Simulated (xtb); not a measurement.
# C4H14AlN (Al(NH2tBu)H3) at GFN2-xTB

Aim: the electronic atomisation energy of C4H14AlN (Al(NH2tBu)H3) at GFN2-xTB, from 5 runs. 

The calculation is run with xtb 6.7.1.

12 further runs of the same task are left out: 12 set aside as unsound or not needed.

### 1 The molecule

C4H14AlN has 20 atoms, charge 0, and is taken as a singlet. SMILES: `[H][Al]([H])([H])<-[NH2]C(C)(C)C`. The shape comes from GFN2-xTB, which is rough for such elements, and wasn't checked as a minimum.

Some bond lengths: Al1–N2 2.036 Å, N2–C3 1.474 Å, C3–C4 1.532 Å, C3–C5 1.525 Å, C3–C6 1.525 Å, N2–H7 1.023 Å, N2–H8 1.023 Å, C4–H9 1.089 Å, C4–H10 1.087 Å, C4–H11 1.089 Å, C5–H12 1.088 Å, C5–H13 1.088 Å, C5–H14 1.086 Å, C6–H15 1.088 Å, C6–H16 1.088 Å, C6–H17 1.087 Å. Some angles: Al1–N2–C3 128.3°, N2–C3–C4 110.2°, N2–C3–C5 107.3°, N2–C3–C6 107.2°, C4–C3–C5 110.8°, C4–C3–C6 110.8°, C5–C3–C6 110.4°, Al1–N2–H7 100.2°, Al1–N2–H8 101.2°, C3–N2–H7 109.7°.

### 2 Energy and gradient at GFN2-xTB

mol.coord reads:

```
$coord
      2.057684982583     -0.125817965378     -4.431180995112  al
      1.845544327832     -0.075551250463     -0.589292194703  n
     -0.432048083873      0.028837220662      1.012288490440  c
      0.307156084297     -0.034468604513      3.810103606993  c
     -1.813740237155      2.475824682178      0.375998807017  c
     -2.059763681320     -2.248811882827      0.331080017034  c
      2.865391722770     -1.663299140373     -0.170680063576  h
      3.008803038368      1.409244360178     -0.167713193561  h
      1.331274260276     -1.762320789304      4.256664787503  h
     -1.370334899272      0.037397680006      4.992259578775  h
      1.496700885226      1.574822163218      4.288412186397  h
     -0.656528650217      4.108604745639      0.849148434101  h
     -2.210601620587      2.520365526936     -1.641567289940  h
     -3.579538122527      2.603381195591      1.415782812570  h
     -2.438880536442     -2.222828148614     -1.689925381469  h
     -1.085553172291     -4.001230507238      0.788204766581  h
     -3.838581779691     -2.202381311945      1.356048569770  h
      5.051710362656     -0.143090062157     -4.337431682070  h
      0.768759484759      2.404789877154     -5.275718497469  h
      0.752526737348     -2.683486686014     -5.172482759281  h
$end
```

Launch:

```
xtb mol.coord --grad --gfn 2 > run.log
```

What it wrote:

```text
* xtb version 6.7.1
[...]
          :  # basis functions                  44          :
[...]
          :  # electrons                        38          :
[...]
          :  Hamiltonian                  GFN2-xTB          :
[...]
          :  net charge                          0          :
          :  unpaired electrons                  0          :
[...]
   *** convergence criteria satisfied after 12 iterations ***
[...]
         ::                     SUMMARY                     ::
         :::::::::::::::::::::::::::::::::::::::::::::::::::::
         :: total energy             -19.733714909143 Eh    ::
         :: gradient norm              0.000503174488 Eh/a0 ::
         :: HOMO-LUMO gap              6.335090371856 eV    ::
         ::.................................................::
         :: SCC energy               -19.991398203889 Eh    ::
         :: -> isotropic ES            0.045792532311 Eh    ::
         :: -> anisotropic ES          0.013291041779 Eh    ::
         :: -> anisotropic XC          0.007244067709 Eh    ::
         :: -> dispersion             -0.014299744890 Eh    ::
         :: repulsion energy           0.257683294745 Eh    ::
         :: add. restraining           0.000000000000 Eh    ::
         :: total charge               0.000000000000 e     ::
         :::::::::::::::::::::::::::::::::::::::::::::::::::::
[...]
        19        2.0000           -0.3704693             -10.0810 (HOMO)
        20                         -0.1376590              -3.7459 (LUMO)
[...]
          | TOTAL ENERGY              -19.733714909143 Eh   |
          | GRADIENT NORM               0.000503174488 Eh/α |
          | HOMO-LUMO GAP               6.335090371856 eV   |
           -------------------------------------------------
[...]
```

Standard error:

```text
normal termination of xtb
```

Run time: 0.088 s. Hardware: 1 thread of AMD EPYC 7R13 (Zen 3), shared host.

### 3 The Al atom: the energy at GFN2-xTB

.CHRG reads:

```
0
```

.UHF reads:

```
1
```

start.xyz reads:

```xyz
1
start
Al     0.00000000     0.00000000     0.00000000
```

Launch:

```
xtb start.xyz --gfn 2 --json > xtb.out
```

What it wrote:

```text
* xtb version 6.7.1
[...]
          :  # basis functions                  10          :
[...]
          :  # electrons                         3          :
[...]
          :  Hamiltonian                  GFN2-xTB          :
[...]
          :  net charge                          0          :
          :  unpaired electrons                  1          :
[...]
   *** convergence criteria satisfied after 3 iterations ***
[...]
         ::                     SUMMARY                     ::
         :::::::::::::::::::::::::::::::::::::::::::::::::::::
         :: total energy              -0.905328611479 Eh    ::
         :: gradient norm              0.000000000000 Eh/a0 ::
         :: HOMO-LUMO gap              0.000000000000 eV    ::
         ::.................................................::
         :: SCC energy                -0.905328611479 Eh    ::
         :: -> isotropic ES            0.000000000000 Eh    ::
         :: -> anisotropic ES          0.000000000000 Eh    ::
         :: -> anisotropic XC          0.000000000000 Eh    ::
         :: -> dispersion              0.000000000000 Eh    ::
         :: repulsion energy           0.000000000000 Eh    ::
         :: add. restraining           0.000000000000 Eh    ::
         :: total charge              -0.000000000000 e     ::
         :::::::::::::::::::::::::::::::::::::::::::::::::::::
[...]
         2        0.3333           -0.2178443              -5.9278 (HOMO)
         3        0.3333           -0.2178443              -5.9278 (LUMO)
[...]
          | TOTAL ENERGY               -0.905328611479 Eh   |
          | GRADIENT NORM               0.000000000000 Eh/α |
          | HOMO-LUMO GAP               0.000000000000 eV   |
           -------------------------------------------------
[...]
```

Standard error:

```text
normal termination of xtb
```

Wall time 0.063 s (1 thread of AMD EPYC 7R13 (Zen 3), shared host).

### 4 The C atom: a single-point energy at GFN2-xTB

xcontrol reads:

```
$chrg 0
$spin 2
$end
```

mol.coord reads:

```
$coord
      0.000000000000      0.000000000000      0.000000000000  c
$end
```

Launch:

```
xtb mol.coord -I xcontrol --gfn2 --json | tee xtb.out
```

What it wrote:

```text
* xtb version 6.7.1
[...]
          :  # basis functions                   4          :
[...]
          :  # electrons                         4          :
[...]
          :  Hamiltonian                  GFN2-xTB          :
[...]
          :  net charge                          0          :
          :  unpaired electrons                  2          :
[...]
   *** convergence criteria satisfied after 45 iterations ***
[...]
         ::                     SUMMARY                     ::
         :::::::::::::::::::::::::::::::::::::::::::::::::::::
         :: total energy              -1.793296371365 Eh    ::
         :: gradient norm              0.000000000000 Eh/a0 ::
         :: HOMO-LUMO gap              0.000000000000 eV    ::
         ::.................................................::
         :: SCC energy                -1.793296371365 Eh    ::
         :: -> isotropic ES           -0.025000000000 Eh    ::
         :: -> anisotropic ES          0.000000000000 Eh    ::
         :: -> anisotropic XC          0.000000000000 Eh    ::
         :: -> dispersion              0.000000000000 Eh    ::
         :: repulsion energy           0.000000000000 Eh    ::
         :: add. restraining           0.000000000000 Eh    ::
         :: total charge               0.000000000000 e     ::
         :::::::::::::::::::::::::::::::::::::::::::::::::::::
[...]
         3        0.6667           -0.4732266             -12.8772 (HOMO)
         4        0.6667           -0.4732266             -12.8772 (LUMO)
[...]
          | TOTAL ENERGY               -1.793296371365 Eh   |
          | GRADIENT NORM               0.000000000000 Eh/α |
          | HOMO-LUMO GAP               0.000000000000 eV   |
           -------------------------------------------------
[...]
```

Standard error:

```text
normal termination of xtb
```

Wall time 0.081 s (1 thread of AMD EPYC 7R13 (Zen 3), shared host).

### 5 The H atom: the energy at GFN2-xTB

input.inp reads:

```
$chrg 0
$spin 1
$end
```

geom.xyz reads:

```xyz
1

H      0.00000000     0.00000000     0.00000000
```

Run the same way, it converges to -0.39348 Eh (log not shown).

### 6 The N atom: a single-point energy at GFN2-xTB

input.xyz reads:

```xyz
1
start
N      0.00000000     0.00000000     0.00000000
```

Run the same way, it converges to -2.60582 Eh (log not shown).

### 7 Summary of results

Level: GFN2-xTB.

| quantity | value |
| --- | --- |
| molecule: total energy | -19.73371 Eh |
| molecule: dipole moment | 6.09 D |
| molecule: HOMO energy | -10.08 eV |
| molecule: LUMO energy | -3.75 eV |
| molecule: HOMO–LUMO gap | 6.34 eV |
| molecule: dispersion energy | -37.54 kJ/mol |
| molecule: largest force on an atom | 0.011 eV/Å |
| molecule: mean polarisability (D4 model) | 95.8 bohr³ |
| Al atom: total energy | -0.90533 Eh |
| Al atom: dipole moment | 0.00 D |
| Al atom: HOMO energy (partly filled) | -5.93 eV |
| Al atom: LUMO energy | -5.93 eV |
| Al atom: mean polarisability (D4 model) | 60.9 bohr³ |
| C atom: total energy | -1.79330 Eh |
| C atom: dipole moment | 0.00 D |
| C atom: HOMO energy (partly filled) | -12.88 eV |
| C atom: LUMO energy | -12.88 eV |
| C atom: mean polarisability (D4 model) | 12.3 bohr³ |
| H atom: total energy | -0.39348 Eh |
| H atom: dipole moment | 0.00 D |
| H atom: HOMO energy (partly filled) | -10.71 eV |
| H atom: mean polarisability (D4 model) | 5.0 bohr³ |
| N atom: total energy | -2.60582 Eh |
| N atom: dipole moment | 0.00 D |
| N atom: HOMO energy (partly filled) | -12.67 eV |
| N atom: mean polarisability (D4 model) | 7.5 bohr³ |
| electronic atomisation energy | 96.345 eV |

The method runs without spin polarisation, so open shells lack the exchange term that lowers high spin: such energies come out too high. Taking the molecule apart into free atoms costs 96.35 eV (9296 kJ/mol), before zero-point energy and without spin-orbit coupling. Tight-binding and semi-empirical models aren't fitted to free atoms, so this value can be far from the true one. Mulliken charges (molecule) run from -0.24 on H18 to +0.33 on Al1.
